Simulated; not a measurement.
# SrGe2Rh2: one candidate structure

Where does SrGe2Rh2 go from the start given, YAl2Si2 type (P-3m1, No. 164)?

Program: an electronic-structure code. Level of theory: DFT PBE, scalar-relativistic, plane waves, PAW. These are calculated values, not measurements.

**1. The structure to begin with**

It takes space group P-3m1 (No. 164, trigonal). Conventional cell: a = 4.203 Å, b = 4.203 Å, c = 6.593 Å, α = 90.00°, β = 90.00°, γ = 120.00°. Around Sr (site symmetry -3m) lie 6 Rh at 2.97 Å and 6 Ge at 3.37 Å. Ge (site symmetry 3m) is surrounded by 4 Rh at 2.51 to 2.53 Å. Around Rh (site symmetry 3m) lie 4 Ge at 2.51 to 2.53 Å.

As a file:

```
CELL_PARAMETERS angstrom
4.20255 0.00000 0.00000
-2.10128 3.63952 0.00000
0.00000 0.00000 6.59284
ATOMIC_POSITIONS crystal
Sr 0.00000 0.00000 0.00000
Ge 0.33333 0.66667 0.64440
Ge 0.66667 0.33333 0.35560
Rh 0.33333 0.66667 0.25990
Rh 0.66667 0.33333 0.74010
```

**2. Probe: one point at the start**

The input, input.yaml:

```yaml
crystal:
  lattice:
    - [4.2025503458, 0.0, 0.0]
    - [-2.101275173, 3.6395153601, 0.0]
    - [0.0, 0.0, 6.5928424388]
  atoms:
    - { symbol: Sr, position: [0.0, 0.0, 0.0] }
    - { symbol: Ge, position: [0.3333333333, 0.6666666667, 0.6444] }
    - { symbol: Ge, position: [0.6666666667, 0.3333333333, 0.3556] }
    - { symbol: Rh, position: [0.3333333333, 0.6666666667, 0.2599] }
    - { symbol: Rh, position: [0.6666666667, 0.3333333333, 0.7401] }
basis:
  ecutwfc: 420
kpoints:
  mp_grid: { grid: [6, 6, 4] }
hamiltonian:
  xc: pbe
scf:
  occupations: { method: gaussian, width: 0.1 }
  lower_state_search: "off"
output:
  forces: true
  stress: true
  eigenvalues: true
```

Started as:

```console
$ dft run input.yaml --threads 1 --pin off --max-ram 2560MiB --backend cpu --events-out ev --progress --plain --runs-dir out
```

The log of the run, cut to the lines that bear on the results:

```text
Warning: RAYON_NUM_THREADS=1 ignored (pool sized by the plan → 1); use --threads N
[...]
Pseudopotentials: kind: paw
Pseudopotential: Sr, paw, valence charge 10, recommended cutoff 420 eV (normal), Sr.paw
Pseudopotential: Ge, paw, valence charge 14, recommended cutoff 420 eV (normal), Ge.paw
Pseudopotential: Rh, paw, valence charge 17, recommended cutoff 420 eV (normal), Rh.paw
Functional definition: PBE
[...]
Crystal: 5 atoms, lattice volume = 100.839 Å³
Basis set: ecut = 420 eV, 1925 PW (Γ), exchange–correlation on 60×60×90 points (8 copies of the dense FFT grid, shifted against one another)
Bands: 44, of which v1, the nominal top of the filled ones, is band 36 counted from 1 (35 counted from 0)
Symmetry: 12 space group operations
Space group: P-3m1 (ITA 164), of the structure as read, at distance tolerance 4.7e-5 Å
k-points: 24 of 144
[...]
SCF iter   1: F=—  HF=-24941.460834 eV  |F-HF|=—  |Δ(HF+E_count)|=         —  Δρ=4.46e-3  dr2=7.32e-3  ethr=1.77e-3  ⟨swp⟩=7.5  Hψ=4486  notcnv=0  defer=1
[...]
SCF iter   7: F=-24941.466866 eV  HF=-24941.466866 eV  |F-HF|=3.69e-8  |Δ(HF+E_count)|=   3.40e-7  Δρ=7.59e-6  dr2=7.10e-8  ethr=1.39e-10  ⟨swp⟩=8.7  Hψ=5335  notcnv=0
[...]
SCF converged after 7 iterations
Free energy (F): -24941.466866 eV
[...]
E sigma→0 (E₀):  -24941.457418 eV
Entropy (-TS):   -0.018896 eV (-3.779 meV/atom)
Fermi energy:    12.705684 eV
[...]
--- Forces (eV/Å), atoms counted from 1 ---
  atom   1  Sr    -0.00000000     0.00000000     0.00000000
  atom   2  Ge     0.00000000     0.00000000    -0.15347194
  atom   3  Ge    -0.00000000    -0.00000000     0.15347194
  atom   4  Rh    -0.00000000    -0.00000000     1.32149465
  atom   5  Rh     0.00000000     0.00000000    -1.32149465
[...]
--- Stress (GPa, compression-positive) ---
        2.914994      -0.000000       0.000000
       -0.000000       2.914994      -0.000000
        0.000000      -0.000000       1.814244
  P = ⅓ Tr σ = 2.5481 GPa (25.481 kbar)
--- Band table (eV; the first three rows and the last of 24) ---
[...]
```

Run time: 6.6 s. Hardware: 1 thread of Arm Neoverse V1, shared host; peak memory 0.4 GiB.

From the probe: pressure 2.5 GPa, largest force 1.32 eV/Å, gap on this mesh none (metal). With stress or forces this large, a rough relaxation on a coarse mesh goes ahead of the careful one.

**3. Rough relaxation on the coarse mesh**

input.yaml, as its differences from that of step 2:

```diff
@@ -24 +24,6 @@
   eigenvalues: true
+relax:
+  adjacent_minimum: "off"
+  f_tol: 0.04
+  max_steps: 70
+  cell: { stress_tol: 0.4 }
```

Started as:

```console
$ dft run input.yaml --threads 1 --pin off --max-ram 2560MiB --backend cpu --events-out ev --progress --plain --runs-dir out
```

The log of the run:

```text
Warning: RAYON_NUM_THREADS=1 ignored (pool sized by the plan → 1); use --threads N
Engine: dft, aarch64-unknown-linux-gnu
[... 5 set-up lines as earlier in the session ...]
  parameter kappa = 0.804
  parameter beta = 0.06672455060314922
  exchange = pbe_x(kappa = kappa, mu = beta*pi^2/3)
  correlation = pbe_c(beta = beta)
Crystal: 5 atoms, lattice volume = 100.839 Å³
Basis set: ecut = 420 eV, 1925 PW (Γ), exchange–correlation on 60×60×90 points (8 copies of the dense FFT grid, shifted against one another)
Bands: 44, of which v1, the nominal top of the filled ones, is band 36 counted from 1 (35 counted from 0)
[... 2 set-up lines as earlier in the session ...]
k-points: 24 of 144
Non-local potential: Sr, projectors of the file, l = 0: 3, l = 1: 2, l = 2: 2
Non-local potential: Ge, projectors of the file, l = 0: 2, l = 1: 2, l = 2: 3, l = 3: 1
Non-local potential: Rh, projectors of the file, l = 0: 3, l = 1: 2, l = 2: 2, l = 3: 1
PAW form: soft (Blöchl's): semilocal exchange-correlation on the pseudo side does not see the compensation charge
PAW one-centre angular grid: Sr, 110 points (default); XC on 64 Gauss nodes
PAW one-centre angular grid: Ge, 590 points (default); XC on 64 Gauss nodes
PAW one-centre angular grid: Rh, 590 points (default); XC on 64 Gauss nodes
Initial density: superposition of atomic densities (neutral atoms: chi_scale 0, normalization atom), corrected by the library's trained network
Initial wavefunctions: pseudopotential atomic-orbital guess
Functional: x = pbe(κ = 0.804, μ = 0.2195149727645171), c = pbe(β = 0.06672455060314922)
SCF iter   1: F=—  HF=-24941.460834 eV  |F-HF|=—  |Δ(HF+E_count)|=         —  Δρ=4.46e-3  dr2=7.32e-3  ethr=1.77e-3  ⟨swp⟩=7.5  Hψ=4486  notcnv=0  defer=1
preconditioner: auto → LDOS  [metal: Δε(μ)=0.055 eV  Ē_g=15.850 eV  σ=0.100 eV  W_gap=0.30  n_scr=34 (ndim 8)  ℏωp=27.2 eV  f_vac=0.017  D(μ)=3.71/eV (n_scr^D=34)  β→1.0]
SCF iter   2: F=—  HF=-24941.468441 eV  |F-HF|=—  |Δ(HF+E_count)|=   7.61e-3  Δρ=1.82e-3  dr2=9.21e-3  ethr=1.02e-5  ⟨swp⟩=2.5  Hψ=2194  notcnv=0  defer=3
SCF iter   3: F=—  HF=-24941.467086 eV  |F-HF|=—  |Δ(HF+E_count)|=   1.35e-3  Δρ=7.16e-4  dr2=8.75e-4  ethr=1.02e-5  ⟨swp⟩=2.0  Hψ=1288  notcnv=0  defer=3
SCF iter   4: F=—  HF=-24941.466907 eV  |F-HF|=—  |Δ(HF+E_count)|=   1.79e-4  Δρ=3.65e-4  dr2=4.14e-4  ethr=1.22e-6  ⟨swp⟩=2.0  Hψ=1812  notcnv=0  defer=3
SCF iter   5: F=—  HF=-24941.466853 eV  |F-HF|=—  |Δ(HF+E_count)|=   5.40e-5  Δρ=1.80e-4  dr2=8.47e-5  ethr=5.75e-7  ⟨swp⟩=1.8  Hψ=1065  notcnv=0  defer=3
SCF iter   6: F=—  HF=-24941.466866 eV  |F-HF|=—  |Δ(HF+E_count)|=   1.34e-5  Δρ=3.12e-5  dr2=2.69e-6  ethr=1.18e-7  ⟨swp⟩=2.0  Hψ=1258  notcnv=0  defer=3
SCF iter   7: F=-24941.466866 eV  HF=-24941.466866 eV  |F-HF|=3.69e-8  |Δ(HF+E_count)|=   3.40e-7  Δρ=7.58e-6  dr2=7.10e-8  ethr=1.39e-10  ⟨swp⟩=8.7  Hψ=5339  notcnv=0
SCF 1 converged in 7 iterations: F = -24941.466866 eV  dr2 = 7.10e-8
relax step   1: F+E_penalty+E_count = -24941.46686571 eV  Δ(F+E_penalty+E_count) = +0.000e0 eV  max|allowed force component| = 1.321e0 eV/Å  Δτ_max = 0.0000 Å  P = +2.548 GPa  Ω = 100.839 Å³  (7 SCF iters, dr2 threshold 1.00e-7 eV, accepted)
Crystal: 5 atoms, lattice volume = 108.544 Å³
Basis set: ecut = 420 eV, 2093 PW (Γ), exchange–correlation on 60×60×90 points (8 copies of the dense FFT grid, shifted against one another)
Initial density: handed on by an earlier stage of this run
Initial wavefunctions: those handed on with the density
iter 1 solved again at ethr=3.65e-4 eV; its pass at ethr=3.10e-3 eV (dr2=2.63e-1 eV) is discarded
SCF iter   1: F=—  HF=-24941.999571 eV  |F-HF|=—  |Δ(HF+E_count)|=         —  Δρ=2.16e-2  dr2=2.70e-1  ethr=3.65e-4  ⟨swp⟩=1.0  Hψ=5170  notcnv=0
preconditioner: auto → LDOS  [metal: Δε(μ)=0.061 eV  Ē_g=15.795 eV  σ=0.100 eV  W_gap=0.31  n_scr=34 (ndim 8)  ℏωp=26.2 eV  f_vac=0.017  D(μ)=3.62/eV (n_scr^D=22)  β→1.0]
SCF iter   2: F=—  HF=-24941.948910 eV  |F-HF|=—  |Δ(HF+E_count)|=   5.07e-2  Δρ=1.16e-2  dr2=1.55e-1  ethr=3.65e-4  ⟨swp⟩=2.8  Hψ=2135  notcnv=0
SCF iter   3: F=—  HF=-24941.915080 eV  |F-HF|=—  |Δ(HF+E_count)|=   3.38e-2  Δρ=2.42e-3  dr2=1.23e-2  ethr=2.15e-4  ⟨swp⟩=2.0  Hψ=2042  notcnv=0
SCF iter   4: F=—  HF=-24941.913175 eV  |F-HF|=—  |Δ(HF+E_count)|=   1.90e-3  Δρ=6.13e-4  dr2=2.04e-3  ethr=1.70e-5  ⟨swp⟩=2.0  Hψ=1407  notcnv=0
SCF iter   5: F=—  HF=-24941.912895 eV  |F-HF|=—  |Δ(HF+E_count)|=   2.80e-4  Δρ=2.04e-4  dr2=1.80e-4  ethr=2.83e-6  ⟨swp⟩=1.8  Hψ=1204  notcnv=0
SCF iter   6: F=—  HF=-24941.912783 eV  |F-HF|=—  |Δ(HF+E_count)|=   1.11e-4  Δρ=6.25e-5  dr2=6.13e-6  ethr=2.50e-7  ⟨swp⟩=2.0  Hψ=1256  notcnv=0
SCF iter   7: F=-24941.912783 eV  HF=-24941.912783 eV  |F-HF|=4.79e-8  |Δ(HF+E_count)|=   2.10e-8  Δρ=1.53e-5  dr2=2.93e-7  ethr=6.94e-10  ⟨swp⟩=6.5  Hψ=5412  notcnv=0
SCF 2 converged in 7 iterations: F = -24941.912783 eV  dr2 = 2.93e-7
relax step   2: F+E_penalty+E_count = -24941.91278344 eV  Δ(F+E_penalty+E_count) = -4.459e-1 eV  max|allowed force component| = 5.664e-1 eV/Å  Δτ_max = 0.1949 Å  P = -0.504 GPa  Ω = 108.544 Å³  energy of the carried Pulay correction = -2.053e-3 eV  (7 SCF iters, dr2 threshold 5.00e-7 eV, accepted)
Crystal: 5 atoms, lattice volume = 111.230 Å³
Basis set: ecut = 420 eV, 2165 PW (Γ), exchange–correlation on 60×60×90 points (8 copies of the dense FFT grid, shifted against one another)
iter 1 solved again at ethr=1.11e-3 eV; its pass at ethr=3.10e-3 eV (dr2=8.01e-1 eV) is discarded
SCF iter   1: F=—  HF=-24942.325062 eV  |F-HF|=—  |Δ(HF+E_count)|=         —  Δρ=2.62e-2  dr2=8.41e-1  ethr=1.11e-3  ⟨swp⟩=1.0  Hψ=5284  notcnv=0
preconditioner: auto → LDOS  [metal: Δε(μ)=0.023 eV  Ē_g=15.738 eV  σ=0.100 eV  W_gap=0.13  n_scr=34 (ndim 8)  ℏωp=25.9 eV  f_vac=0.012  D(μ)=3.99/eV (n_scr^D=34)  β→1.0]
SCF iter   2: F=—  HF=-24942.360727 eV  |F-HF|=—  |Δ(HF+E_count)|=   3.57e-2  Δρ=2.19e-2  dr2=1.11e0  ethr=1.11e-3  ⟨swp⟩=3.1  Hψ=2297  notcnv=0  defer=2
SCF iter   3: F=—  HF=-24942.164813 eV  |F-HF|=—  |Δ(HF+E_count)|=   1.96e-1  Δρ=2.47e-3  dr2=7.38e-3  ethr=1.11e-3  ⟨swp⟩=2.9  Hψ=1703  notcnv=0  defer=56
SCF iter   4: F=—  HF=-24942.164023 eV  |F-HF|=—  |Δ(HF+E_count)|=   7.90e-4  Δρ=6.90e-4  dr2=9.43e-4  ethr=1.03e-5  ⟨swp⟩=2.0  Hψ=1734  notcnv=0  defer=56
SCF iter   5: F=—  HF=-24942.163953 eV  |F-HF|=—  |Δ(HF+E_count)|=   7.03e-5  Δρ=1.79e-4  dr2=5.40e-5  ethr=1.31e-6  ⟨swp⟩=2.0  Hψ=1299  notcnv=0  defer=56
SCF iter   6: F=—  HF=-24942.164030 eV  |F-HF|=—  |Δ(HF+E_count)|=   7.70e-5  Δρ=5.56e-5  dr2=2.46e-6  ethr=7.50e-8  ⟨swp⟩=2.0  Hψ=1261  notcnv=0  defer=56
SCF iter   7: F=-24942.164031 eV  HF=-24942.164031 eV  |F-HF|=3.42e-8  |Δ(HF+E_count)|=   1.09e-6  Δρ=1.33e-5  dr2=1.33e-7  ethr=6.94e-10  ⟨swp⟩=10.9  Hψ=5084  notcnv=0
SCF 3 converged in 7 iterations: F = -24942.164031 eV  dr2 = 1.33e-7
relax step   3: F+E_penalty+E_count = -24942.16403070 eV  Δ(F+E_penalty+E_count) = -2.512e-1 eV  max|allowed force component| = 6.736e-1 eV/Å  Δτ_max = 0.1950 Å  P = +0.116 GPa  Ω = 111.230 Å³  energy of the carried Pulay correction = -2.734e-3 eV  (7 SCF iters, dr2 threshold 5.00e-7 eV, accepted)
[... from here on, the SCF cycles and remarks between the steps are left out ...]
relax step   4: F+E_penalty+E_count = -24942.46752082 eV  Δ(F+E_penalty+E_count) = -3.035e-1 eV  max|allowed force component| = 4.929e-1 eV/Å  Δτ_max = 0.1961 Å  P = -2.562 GPa  Ω = 112.297 Å³  energy of the carried Pulay correction = -3.000e-3 eV  (7 SCF iters, dr2 threshold 5.00e-7 eV, accepted)
relax step   5: F+E_penalty+E_count = -24942.54714083 eV  Δ(F+E_penalty+E_count) = -7.962e-2 eV  max|allowed force component| = 5.258e-1 eV/Å  Δτ_max = 0.1951 Å  P = -2.288 GPa  Ω = 109.041 Å³  energy of the carried Pulay correction = -2.180e-3 eV  (9 SCF iters, dr2 threshold 5.00e-7 eV, accepted)
relax step   6: F+E_penalty+E_count = -24942.60984478 eV  Δ(F+E_penalty+E_count) = -6.270e-2 eV  max|allowed force component| = 2.777e-1 eV/Å  Δτ_max = 0.0870 Å  P = +3.143 GPa  Ω = 104.772 Å³  energy of the carried Pulay correction = -1.067e-3 eV  (7 SCF iters, dr2 threshold 5.00e-7 eV, accepted)
relax step   7: F+E_penalty+E_count = -24942.64200650 eV  Δ(F+E_penalty+E_count) = -3.216e-2 eV  max|allowed force component| = 7.029e-2 eV/Å  Δτ_max = 0.0180 Å  P = -0.711 GPa  Ω = 109.074 Å³  energy of the carried Pulay correction = -2.189e-3 eV  (8 SCF iters, dr2 threshold 5.00e-7 eV, accepted)
relax step   8: F+E_penalty+E_count = -24942.64722852 eV  Δ(F+E_penalty+E_count) = -5.222e-3 eV  max|allowed force component| = 2.974e-2 eV/Å  Δτ_max = 0.0228 Å  P = -0.068 GPa  Ω = 107.868 Å³  energy of the carried Pulay correction = -1.879e-3 eV  (7 SCF iters, dr2 threshold 5.00e-7 eV, accepted)
relax step   9: F+E_penalty+E_count = -24942.65430163 eV  Δ(F+E_penalty+E_count) = -7.073e-3 eV  max|allowed force component| = 2.444e-2 eV/Å  Δτ_max = 0.0000 Å  P = +0.051 GPa  Ω = 107.868 Å³  stress off target by 4.93e-1 GPa  SCF on the basis re-selected at this cell (its energy is not comparable with the rows above)  (7 SCF iters)
relax step  10: F+E_penalty+E_count = -24942.65537257 eV  Δ(F+E_penalty+E_count) = -1.071e-3 eV  max|allowed force component| = 6.905e-3 eV/Å  Δτ_max = 0.0048 Å  P = +0.017 GPa  Ω = 108.071 Å³  energy of the carried Pulay correction = -5.924e-5 eV  (6 SCF iters, dr2 threshold 5.00e-7 eV, accepted)
iter 1 solved again at ethr=1.35e-5 eV; its pass at ethr=3.10e-3 eV (dr2=9.69e-3 eV) is discarded
SCF iter   1: F=—  HF=-24942.654599 eV  |F-HF|=—  |Δ(HF+E_count)|=         —  Δρ=2.74e-4  dr2=2.66e-6  ethr=1.35e-5  ⟨swp⟩=2.2  Hψ=6074  notcnv=0
eigensolver tolerance schedule: the retry pair's looser diagonalisation over-reported the residual by 3637.43 of it (diagonalisation noise at an unbounded share of the residual, at the tolerance the schedule requests for it); recorded, not acted on — ethr = c·dr2/N_el stays at c = 1.0e-1
preconditioner: auto → Kerker (q_TF=auto, 2.550 Å⁻¹)  [metal: Δε(μ)=0.046 eV  Ē_g=15.775 eV  σ=0.100 eV  W_gap=0.25  n_scr=34 (ndim 8)  ℏωp=26.2 eV  f_vac=0.004  D(μ)=1.91/eV (n_scr^D=10)]
SCF iter   2: F=—  HF=-24942.655242 eV  |F-HF|=—  |Δ(HF+E_count)|=   6.43e-4  Δρ=1.39e-4  dr2=5.29e-7  ethr=3.70e-9  ⟨swp⟩=3.5  Hψ=2752  notcnv=0
SCF iter   3: F=—  HF=-24942.655432 eV  |F-HF|=—  |Δ(HF+E_count)|=   1.90e-4  Δρ=3.14e-5  dr2=4.67e-8  ethr=7.35e-10  ⟨swp⟩=2.8  Hψ=1703  notcnv=0
SCF iter   4: F=—  HF=-24942.655442 eV  |F-HF|=—  |Δ(HF+E_count)|=   1.02e-5  Δρ=2.65e-6  dr2=9.46e-9  ethr=6.48e-11  ⟨swp⟩=2.0  Hψ=1303  notcnv=0
SCF iter   5: F=—  HF=-24942.655442 eV  |F-HF|=—  |Δ(HF+E_count)|=   1.48e-8  Δρ=1.54e-6  dr2=4.74e-9  ethr=1.31e-11  ⟨swp⟩=2.0  Hψ=1415  notcnv=0
SCF iter   6: F=-24942.655442 eV  HF=-24942.655442 eV  |F-HF|=6.18e-11  |Δ(HF+E_count)|=   4.39e-9  Δρ=6.56e-7  dr2=1.14e-9  ethr=4.44e-12  ⟨swp⟩=5.0  Hψ=3596  notcnv=0
SCF 11 converged in 6 iterations: F = -24942.655442 eV  dr2 = 1.14e-9
relax step  11: F+E_penalty+E_count = -24942.65544240 eV  Δ(F+E_penalty+E_count) = -6.983e-5 eV  max|allowed force component| = 6.890e-3 eV/Å  Δτ_max = 0.0000 Å  P = +0.016 GPa  Ω = 108.071 Å³  stress off target by 1.74e-2 GPa  SCF on the basis re-selected at this cell (its energy is not comparable with the rows above)  (6 SCF iters)
basis re-selected at this cell: Δ(F+E_penalty+E_count) = -6.983e-5 eV, ΔP = -0.001 GPa vs the last step (what re-selecting the basis moved, of the pressure what is left beyond the Pulay correction that the steps carried, after the strain that the cell walked since its last selection, with what the two solves' SCF thresholds leave and, on support functions, any second-order correction that the steps lacked; it is no measure of the basis error at this ecutwfc). This SCF's stress stands 1.74e-2 GPa from its target on what of the cell is left free (relax.cell.stress_tol is 4.00e-1 GPa) and its largest allowed force component is 6.89e-3 eV/Å (relax.f_tol is 4.00e-2 eV/Å): within both
SCF converged after 6 iterations
Free energy (F): -24942.655442 eV
Harris-Foulkes:  -24942.655442 eV  (|F-HF|=6.18e-11)
Internal energy: -24942.645902 eV  (E = F + TS)
E sigma→0 (E₀):  -24942.650672 eV
Entropy (-TS):   -0.009540 eV (-1.908 meV/atom)
Fermi energy:    11.523028 eV
--- Per-component energies (eV) ---
  E_band       = -781.336916
  E_kinetic    = 1618.789442
  E_local      = -11478.068018  (includes V_loc(G=0)·N_el)
  E_nonlocal   = 1751.934838
  E_hartree    = 4693.073734
  E_xc         = -768.512293
  E_vxc        = -848.646519  (∫ρ·V_xc dr)
  E_paw        = -13910.131364  (= ΣΔE_a)
  E_vpaw       = -1211.497589  (= ΣTr[D̂ρ^β])
  E_aug_tail   = 0.002445  (compensation charges beyond the density's cutoff)
  E_ewald      = -6849.734687
  E_smearing   = -0.009540  (= −TS)
  E_closure    = 0.000000  (closes the sum)
  Σ components = -24942.655442   (vs F -24942.655442, Δ=0.00e0)
--- Forces (eV/Å), atoms counted from 1 ---
  atom   1  Sr     0.00000000     0.00000000     0.00000000
  atom   2  Ge    -0.00000000    -0.00000000    -0.00250585
  atom   3  Ge     0.00000000     0.00000000     0.00250585
  atom   4  Rh     0.00000000    -0.00000000     0.00688980
  atom   5  Rh    -0.00000000     0.00000000    -0.00688980
  max |Σ_I F_I| component: 1.04e-17 eV/Å
--- Stress (GPa, compression-positive) ---
        0.017392       0.000000       0.000000
       -0.000000       0.017392      -0.000000
        0.000000      -0.000000       0.012190
  P = ⅓ Tr σ = 0.0157 GPa (0.157 kbar)
--- Band table (eV; the first three rows and the last of 24) ---
  k-point 0: bands = ["-66.5609", "-66.5513", "-34.5114", "-34.5092", "-34.5092", "-34.4739", "-34.4739", "-34.4610", "-23.5791", "-12.5739", "-12.5731", "-12.5516", "-12.5516", "-12.5480", "-12.5480", "-12.5258", "-12.5258", "-12.5251", "-12.5251", "-5.6583", "-5.5562", "-5.5562", "1.6263", "2.8874", "7.7840", "7.7840", "7.9615", "7.9692", "7.9692", "8.4693", "9.3587", "9.3587", "9.8684", "10.4600", "10.4600", "13.9540", "13.9666", "13.9666", "15.4928", "15.5964", "15.8522", "15.8522", "16.2709", "16.2709"]
  k-point 1: bands = ["-66.5609", "-66.5513", "-34.5114", "-34.5092", "-34.5092", "-34.4739", "-34.4739", "-34.4610", "-23.5791", "-12.5739", "-12.5730", "-12.5517", "-12.5517", "-12.5479", "-12.5479", "-12.5258", "-12.5258", "-12.5251", "-12.5251", "-5.6599", "-5.5562", "-5.5562", "1.7397", "2.7408", "7.5627", "7.7575", "7.7575", "7.9954", "7.9954", "9.1179", "9.3923", "9.3923", "9.8669", "10.4130", "10.4130", "13.3092", "14.0549", "14.0549", "15.5329", "15.6009", "15.6009", "16.0543", "16.0543", "16.3557"]
  k-point 2: bands = ["-66.5609", "-66.5513", "-34.5114", "-34.5092", "-34.5092", "-34.4739", "-34.4739", "-34.4610", "-23.5791", "-12.5740", "-12.5729", "-12.5519", "-12.5519", "-12.5477", "-12.5477", "-12.5258", "-12.5258", "-12.5251", "-12.5251", "-5.6615", "-5.5562", "-5.5562", "1.8993", "2.5482", "7.3731", "7.7353", "7.7353", "8.0178", "8.0178", "9.4269", "9.4269", "9.5662", "9.9139", "10.3651", "10.3651", "12.7773", "14.1652", "14.1652", "15.3070", "15.3070", "15.7778", "16.0334", "16.0334", "16.1137"]
  k-point 23: bands = ["-66.5559", "-66.5559", "-34.5193", "-34.5193", "-34.5175", "-34.4698", "-34.4611", "-34.4611", "-23.5602", "-12.5714", "-12.5714", "-12.5561", "-12.5541", "-12.5541", "-12.5498", "-12.5322", "-12.5279", "-12.5260", "-12.5260", "-5.7374", "-5.7374", "-5.5795", "3.1774", "3.1774", "7.7354", "7.7354", "8.3846", "8.6653", "8.8079", "8.8079", "8.8917", "9.5892", "9.7653", "10.1198", "10.1198", "10.7577", "10.7577", "12.8685", "12.8876", "12.8876", "15.4583", "15.4583", "16.7611", "18.7825"]
--- Relaxed structure (9 steps of the walk, 9 accepted, 2 SCFs on fresh bases) ---
  F+E_penalty+E_count = -24942.65544240 eV   max|allowed force component| = 6.890e-3 eV/Å   (the final SCF, on the basis selected at the relaxed cell)
  cell:  # Å, volume = 108.0705 Å³
    - [4.125374684858401, 5.667488611273962e-11, -1.912800616040972e-33]
    - [-2.0626873424782826, 3.5726792771882607, -6.523101356766589e-33]
    - [1.6367714459125673e-33, -4.131711254091797e-33, 7.3324611341693]
  atoms:
    - { symbol: Sr, position: [8.593767007326787e-34, 3.7218436892864983e-34, -1.6839823413514408e-18] }
    - { symbol: Ge, position: [0.3333333333333333, 0.6666666666666666, 0.7018085744734883] }
    - { symbol: Ge, position: [0.6666666666666666, 0.33333333333333326, 0.2981914255265116] }
    - { symbol: Rh, position: [0.3333333333333333, 0.6666666666666666, 0.3667905170374544] }
    - { symbol: Rh, position: [0.6666666666666666, 0.33333333333333326, 0.6332094829625455] }
```

It took 80 s on 1 thread of Arm Neoverse V1, shared host; peak memory 0.43 GiB.

The steps of the relaxation:

```
step  E - E(step 1) (eV/cell)  largest force component (eV/Å)  pressure (GPa)  volume (Å³)
   1                   0.0000                          1.3215            2.55       100.84
   2                  -0.4459                          0.5664           -0.50       108.54
   3                  -0.6972                          0.6735            0.12       111.23
   4                  -1.0007                          0.4929           -2.56       112.30
   5                  -1.0803                          0.5258           -2.29       109.04
   6                  -1.1430                          0.2777            3.14       104.77
   7                  -1.1751                          0.0703           -0.71       109.07
   8                  -1.1804                          0.0297           -0.07       107.87
   9                  -1.1874                          0.0244            0.05       107.87
  10                  -1.1885                          0.0069            0.02       108.07
  11                  -1.1886                          0.0069            0.02       108.07
```

Step 1 is the start. Steps 9, 11 each repeat the geometry before them on a plane-wave basis chosen anew, so the energy can jump there without any move.

|  | before | after | change |
| --- | --- | --- | --- |
| a (Å) | 4.203 | 4.125 | -1.8 % |
| b (Å) | 4.203 | 4.125 | -1.8 % |
| c (Å) | 6.593 | 7.332 | +11.2 % |
| volume (Å³/atom) | 20.17 | 21.61 | +7.2 % |
| shortest distance (Å) | 2.507 | 2.434 | -2.9 % |
| space group (0.01 Å) | P-3m1 | P-3m1 | same |

The run keeps the 12 symmetry operations of the start, so it could not have lowered the symmetry.

(Continued in part 2 of 2.)
